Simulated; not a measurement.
# ClF2HHfO: molecular dynamics

Aim: follow the molecule's vibrations and see whether its bonds hold. The start is relaxed first. Runs: 40 steps of 4 fs at constant energy, with velocities drawn for 700 K; 44 steps of 0.5 fs under a Nosé-Hoover thermostat, set from 500 K to 10 K by a schedule; 40 steps of 3 fs at constant energy, with velocities drawn for 3000 K.

Method: RKS B3LYP-D4/def2-SVP.

## (1) The starting structure

Bond lengths: Hf1–Cl2 2.520 Å, Hf1–F3 1.980 Å, Hf1–O4 2.069 Å, O4–H5 1.010 Å, Hf1–F6 1.979 Å. Angles: Cl2–Hf1–F3 109.4°, Cl2–Hf1–O4 109.5°, Cl2–Hf1–F6 109.5°, F3–Hf1–O4 109.5°, F3–Hf1–F6 109.5°, O4–Hf1–F6 109.5°, Hf1–O4–H5 109.5°.

Coordinates:

```xyz
6

Hf    0.0000    0.0000    0.0000
Cl    0.0000    0.0000    2.5200
F     1.8671    0.0000   -0.6593
O    -0.9750    1.6891   -0.6893
H    -1.9328    1.4584   -0.9117
F    -0.9326   -1.6157   -0.6593
```

## (2) Preparing the start

The input, input.yaml:

```yaml
crystal:
  periodic: [false, false, false]
  atoms:
    - { symbol: Hf, position_ang: [0.0, 0.0, 0.0] }
    - { symbol: Cl, position_ang: [0.0, 0.0, 2.52] }
    - { symbol: F, position_ang: [1.8671, 0.0, -0.6593] }
    - { symbol: O, position_ang: [-0.975, 1.6891, -0.6893] }
    - { symbol: H, position_ang: [-1.9328, 1.4584, -0.9117] }
    - { symbol: F, position_ang: [-0.9326, -1.6157, -0.6593] }
basis:
  gaussian: { orbitals: def2-SVP }
hamiltonian:
  xc: b3lyp
  dispersion: d4
relax:
  f_tol: 0.02
  max_steps: 40
```

Run with:

```console
> dft run input.yaml --threads 2 --pin off --max-ram 3072MiB --backend cpu --events-out ev --progress --plain --runs-dir out
```

Output, cut to the lines that bear on the results:

```text
Warning: RAYON_NUM_THREADS=2 ignored (pool sized by the plan → 2); use --threads N
[...]
Functional definition: B3LYP
[...]
982 factors; integrals over basis functions are off by at most 3.3e-4 eV
[...]
mean field -21325.56034106 eV, -783.6998875501 hartree, gradient 5.6e-5 eV, S^2 0.000000; 0 other end points of the search recorded, 0 dependent functions left out
[...]
reference -21325.56065379 eV, -783.6998990426 hartree; 28, 28 occupied and 69, 69 virtual orbitals, 982 factors
relax step   1: F+E_penalty+E_count = -21325.73076775 eV  Δ(F+E_penalty+E_count) = +0.000e0 eV  max|allowed force component| = 2.866e0 eV/Å  Δτ_max = 0.0000 Å  (28 SCF iters, accepted)
[...]
relax step   7: F+E_penalty+E_count = -21326.44844055 eV  Δ(F+E_penalty+E_count) = -3.830e-3 eV  max|allowed force component| = 6.511e-2 eV/Å  Δτ_max = 0.0605 Å  (30 SCF iters, accepted)
[...]
relax step   8: F+E_penalty+E_count = -21326.44873309 eV  Δ(F+E_penalty+E_count) = -2.925e-4 eV  max|allowed force component| = 1.277e-2 eV/Å  Δτ_max = 0.0129 Å  (31 SCF iters, accepted)
982 factors; integrals over basis functions are off by at most 3.3e-4 eV
mean field -21326.26488061 eV, -783.7257789009 hartree, gradient 8.5e-6 eV, S^2 0.000000; 1 other end points of the search recorded, 0 dependent functions left out
[...]
reference -21326.26518530 eV, -783.7257900980 hartree; 28, 28 occupied and 69, 69 virtual orbitals, 982 factors
Total energy: -21326.44903778 eV, -783.7325465520 hartree
Atom 0 at    -0.054942    -0.087771     0.034549 Å, force     0.006897    -0.009324    -0.003550 eV/Å
Atom 1 at     0.014204    -0.013305     2.402891 Å, force     0.002004    -0.001959     0.009027 eV/Å
Atom 2 at     1.712465     0.121537    -0.670096 Å, force    -0.000242     0.001354     0.000993 eV/Å
Atom 3 at    -1.175575     1.302298    -0.636682 Å, force    -0.011177     0.012766    -0.009069 eV/Å
Atom 4 at    -1.737458     1.992993    -0.991740 Å, force     0.003199    -0.002486     0.001251 eV/Å
Atom 5 at    -0.731995    -1.783952    -0.538522 Å, force    -0.000680    -0.000352     0.001348 eV/Å
Dipole moment:    -0.350012     0.429402    -0.257380 e Å
```

Run time: 22 s. Hardware: 2 threads of Arm Neoverse V2, shared host; peak memory 0.21 GiB.

Step by step:

| step | energy from step 1 (eV) | largest force component (eV/Å) |
| --- | --- | --- |
| 1 | 0.0000 | 2.8657 |
| 2 | -0.4545 | 1.8349 |
| 3 | -0.5933 | 0.4602 |
| 4 | -0.6242 | 0.3776 |
| 5 | -0.6448 | 1.6408 |
| 6 | -0.7138 | 0.2211 |
| 7 | -0.7177 | 0.0651 |
| 8 | -0.7180 | 0.0128 |

Step 1 is the start.

After: Bond lengths: Hf1–Cl2 2.371 Å, Hf1–F3 1.914 Å, Hf1–O4 1.908 Å, O4–H5 0.959 Å, Hf1–F6 1.914 Å. Angles: Cl2–Hf1–F3 109.7°, Cl2–Hf1–O4 110.2°, Cl2–Hf1–F6 109.7°, F3–Hf1–O4 109.5°, F3–Hf1–F6 108.3°, O4–Hf1–F6 109.4°, Hf1–O4–H5 178.8°.

## (3) Run 1

40 steps of 4 fs at constant energy, with velocities drawn for 700 K, from the relaxed start.

The input, input.yaml:

```yaml
crystal:
  periodic: [false, false, false]
  atoms:
    - { symbol: Hf, position_ang: [-0.054942, -0.087771, 0.034549] }
    - { symbol: Cl, position_ang: [0.014204, -0.013305, 2.402891] }
    - { symbol: F, position_ang: [1.712465, 0.121537, -0.670096] }
    - { symbol: O, position_ang: [-1.175575, 1.302298, -0.636682] }
    - { symbol: H, position_ang: [-1.737458, 1.992993, -0.99174] }
    - { symbol: F, position_ang: [-0.731995, -1.783952, -0.538522] }
basis:
  gaussian: { orbitals: def2-SVP }
hamiltonian:
  xc: b3lyp
  dispersion: d4
md:
  timestep: 4.0
  n_steps: 40
  ensemble: nve
  temperature: 700.0
  initial_velocities: maxwell_boltzmann
  seed: 979973
```

Run with:

```console
> dft run input.yaml --threads 2 --pin off --max-ram 3072MiB --backend cpu --events-out ev --progress --plain --runs-dir out
```

Output, cut to the lines that bear on the results:

```text
Warning: RAYON_NUM_THREADS=2 ignored (pool sized by the plan → 2); use --threads N
[...]
[... 1 set-up line as earlier in the session ...]
[...]
982 factors; integrals over basis functions are off by at most 2.8e-4 eV
[...]
mean field -21326.26487520 eV, -783.7257787020 hartree, gradient 3.4e-6 eV, S^2 0.000000; 0 other end points of the search recorded, 0 dependent functions left out
[...]
reference -21326.26518095 eV, -783.7257899381 hartree; 28, 28 occupied and 69, 69 virtual orbitals, 982 factors
md step     0: t =     0.00 fs  T =   700.0 K  F+E_penalty+E_count = -21326.44872769 eV  E_kin = 0.361928 eV  conserved = -21326.08679969 eV  (29 SCF iters)
[...]
md step    10: t =    40.00 fs  T = 20160532118.1 K  F+E_penalty+E_count = -21310.74809464 eV  E_kin = 10423801.440253 eV  conserved = 10402490.69215867 eV  (329 SCF iters)
[...]
md step    39: t =   156.00 fs  T = 20160532754.2 K  F+E_penalty+E_count = -21311.08133422 eV  E_kin = 10423801.769126 eV  conserved = 10402490.68779184 eV  (211 SCF iters)
[...]
md step    40: t =   160.00 fs  T = 20160532607.9 K  F+E_penalty+E_count = -21311.00352201 eV  E_kin = 10423801.693464 eV  conserved = 10402490.68994208 eV  (625 SCF iters)
Total energy: -21311.00399385 eV, -783.1649516565 hartree
Atom 0 at     0.030103    -0.288535     0.156139 Å, force     1.259133     1.847918    -2.401768 eV/Å
Atom 1 at    -0.083289     0.267036     2.456315 Å, force    -0.113913    -0.200678    -0.201651 eV/Å
Atom 2 at     0.964435     0.918765    -1.140058 Å, force    -1.002349    -1.453682     1.980543 eV/Å
Atom 3 at -2001.477607  3378.060201  -218.277929 Å, force     0.000005     0.000003    -0.000001 eV/Å
Atom 4 at 31755.161773 -53592.773553  3448.992913 Å, force     0.000000     0.000000    -0.000000 eV/Å
Atom 5 at    -1.028551    -1.282627    -1.075918 Å, force    -0.142876    -0.193561     0.622877 eV/Å
Dipole moment: -1531.714061  2584.749704  -165.965735 e Å
```

Run time: 12 min. Hardware: 2 threads of Arm Neoverse V2, shared host; peak memory 0.26 GiB.

## (4) The trajectory

One step in 2; energies are changes from step 0:

| time (fs) | T (K) | potential energy change (meV/atom) | total energy change (meV/atom) |
| --- | --- | --- | --- |
| 0.0 | 700 | 0.0 | 0.00 |
| 8.0 | 710 | 563.0 | 563.87 |
| 16.0 | 5046782584 | 127677.4 | 435025691.42 |
| 24.0 | 20160532465 | 2585.7 | 1737302795.26 |
| 32.0 | 20160532349 | 2595.4 | 1737302795.00 |
| 40.0 | 20160532118 | 2616.8 | 1737302796.49 |
| 48.0 | 20160532339 | 2595.9 | 1737302794.69 |
| 56.0 | 20160532237 | 2605.8 | 1737302795.74 |
| 64.0 | 20160532192 | 2610.1 | 1737302796.18 |
| 72.0 | 20160532507 | 2582.2 | 1737302795.46 |
| 80.0 | 20160532722 | 2563.0 | 1737302794.79 |
| 88.0 | 20160532661 | 2570.0 | 1737302796.55 |
| 96.0 | 20160533004 | 2538.7 | 1737302794.76 |
| 104.0 | 20160533032 | 2536.8 | 1737302795.35 |
| 112.0 | 20160532883 | 2550.5 | 1737302796.06 |
| 120.0 | 20160533031 | 2537.3 | 1737302795.67 |
| 128.0 | 20160533199 | 2521.7 | 1737302794.58 |
| 136.0 | 20160532945 | 2545.3 | 1737302796.36 |
| 144.0 | 20160533012 | 2538.3 | 1737302795.06 |
| 152.0 | 20160532932 | 2545.4 | 1737302795.18 |
| 160.0 | 20160532608 | 2574.2 | 1737302796.12 |

time (fs), T (K) and a bar:
```
      0.0        700 
      8.0        710 
     12.0       4451 
     20.0 20160532403 ##############################
     28.0 20160532473 ##############################
     36.0 20160532169 ##############################
     40.0 20160532118 ##############################
     48.0 20160532339 ##############################
     56.0 20160532237 ##############################
     64.0 20160532192 ##############################
     68.0 20160532317 ##############################
     76.0 20160532673 ##############################
     84.0 20160532667 ##############################
     92.0 20160532811 ##############################
     96.0 20160533004 ##############################
    104.0 20160533032 ##############################
    112.0 20160532883 ##############################
    120.0 20160533031 ##############################
    124.0 20160533160 ##############################
    132.0 20160533094 ##############################
    140.0 20160532924 ##############################
    148.0 20160533039 ##############################
    152.0 20160532932 ##############################
    160.0 20160532608 ##############################
```

Bonds that form or break, judged by distance (formed within 1.15 times the sum of covalent radii and held on average over 12 fs, broken when stretched by half; pairs already stretched at the start don't count as bonds):

| time (fs) | bond | event |
| --- | --- | --- |
| 20.0 | Hf1–O4 | breaks |
| 20.0 | O4–H5 | breaks |

Reading of run 1. The run blows up, reaching 20160533199 K, so it describes no real motion.

## (5) Run 2

44 steps of 0.5 fs under a Nosé-Hoover thermostat, set from 500 K to 10 K by a schedule, from the relaxed start.

input.yaml: that of step 3 with these lines changed.

```diff
@@ -15,7 +15,10 @@
 md:
-  timestep: 4.0
-  n_steps: 40
-  ensemble: nve
-  temperature: 700.0
+  timestep: 0.5
+  n_steps: 44
+  ensemble: nvt_nose_hoover
+  temperature: 500.0
   initial_velocities: maxwell_boltzmann
-  seed: 979973
+  seed: 130583
+  temperature_schedule:
+    - { n_steps: 10, end_temperature: 500.0 }
+    - { n_steps: 33, end_temperature: 10.0 }
```

Run with:

```console
> dft run input.yaml --threads 2 --pin off --max-ram 3072MiB --backend cpu --events-out ev --progress --plain --runs-dir out
```

Output, cut to the lines that bear on the results:

```text
Warning: RAYON_NUM_THREADS=2 ignored (pool sized by the plan → 2); use --threads N
[...]
[... 1 set-up line as earlier in the session ...]
[...]
982 factors; integrals over basis functions are off by at most 2.8e-4 eV
[...]
mean field -21326.26487520 eV, -783.7257787020 hartree, gradient 3.4e-6 eV, S^2 0.000000; 0 other end points of the search recorded, 0 dependent functions left out
[...]
reference -21326.26518095 eV, -783.7257899381 hartree; 28, 28 occupied and 69, 69 virtual orbitals, 982 factors
md step     0: t =     0.00 fs  T =   500.0 K (target 500.0 K)  F+E_penalty+E_count = -21326.44872769 eV  E_kin = 0.258520 eV  conserved = -21326.19020769 eV  (29 SCF iters)
[...]
md step    11: t =     5.50 fs  T =   447.8 K (target 492.6 K)  F+E_penalty+E_count = -21326.42128325 eV  E_kin = 0.231530 eV  conserved = -21326.18978062 eV  (32 SCF iters, 3 dispersion substeps)
[...]
md step    43: t =    21.50 fs  T =   344.1 K (target 17.4 K)  F+E_penalty+E_count = -21326.37010494 eV  E_kin = 0.177892 eV  conserved = -21326.19004360 eV  (32 SCF iters, 3 dispersion substeps)
[...]
md step    44: t =    22.00 fs  T =   329.9 K (target 10.0 K)  F+E_penalty+E_count = -21326.36330321 eV  E_kin = 0.170591 eV  conserved = -21326.18986931 eV  (29 SCF iters, 3 dispersion substeps)
Total energy: -21326.36360829 eV, -783.7294070762 hartree
Atom 0 at    -0.076016    -0.070757     0.041579 Å, force    -0.149339     0.044194    -0.117672 eV/Å
Atom 1 at     0.069542    -0.103900     2.424795 Å, force    -0.097224     0.178294    -0.205418 eV/Å
Atom 2 at     1.671907     0.152597    -0.663563 Å, force     0.318428    -0.069758    -0.022742 eV/Å
Atom 3 at    -1.075515     1.309273    -0.860417 Å, force    -0.597394     0.514599     0.233436 eV/Å
Atom 4 at    -1.641127     2.068305    -1.106973 Å, force     0.567207    -0.773937     0.184833 eV/Å
Atom 5 at    -0.686084    -1.815681    -0.457440 Å, force    -0.041678     0.106608    -0.072437 eV/Å
Dipole moment:    -0.412427     0.494263    -0.186445 e Å
```

It took 1.8 min on 2 threads of Arm Neoverse V2, shared host; peak memory 0.21 GiB.

[end of part 1 of 2]
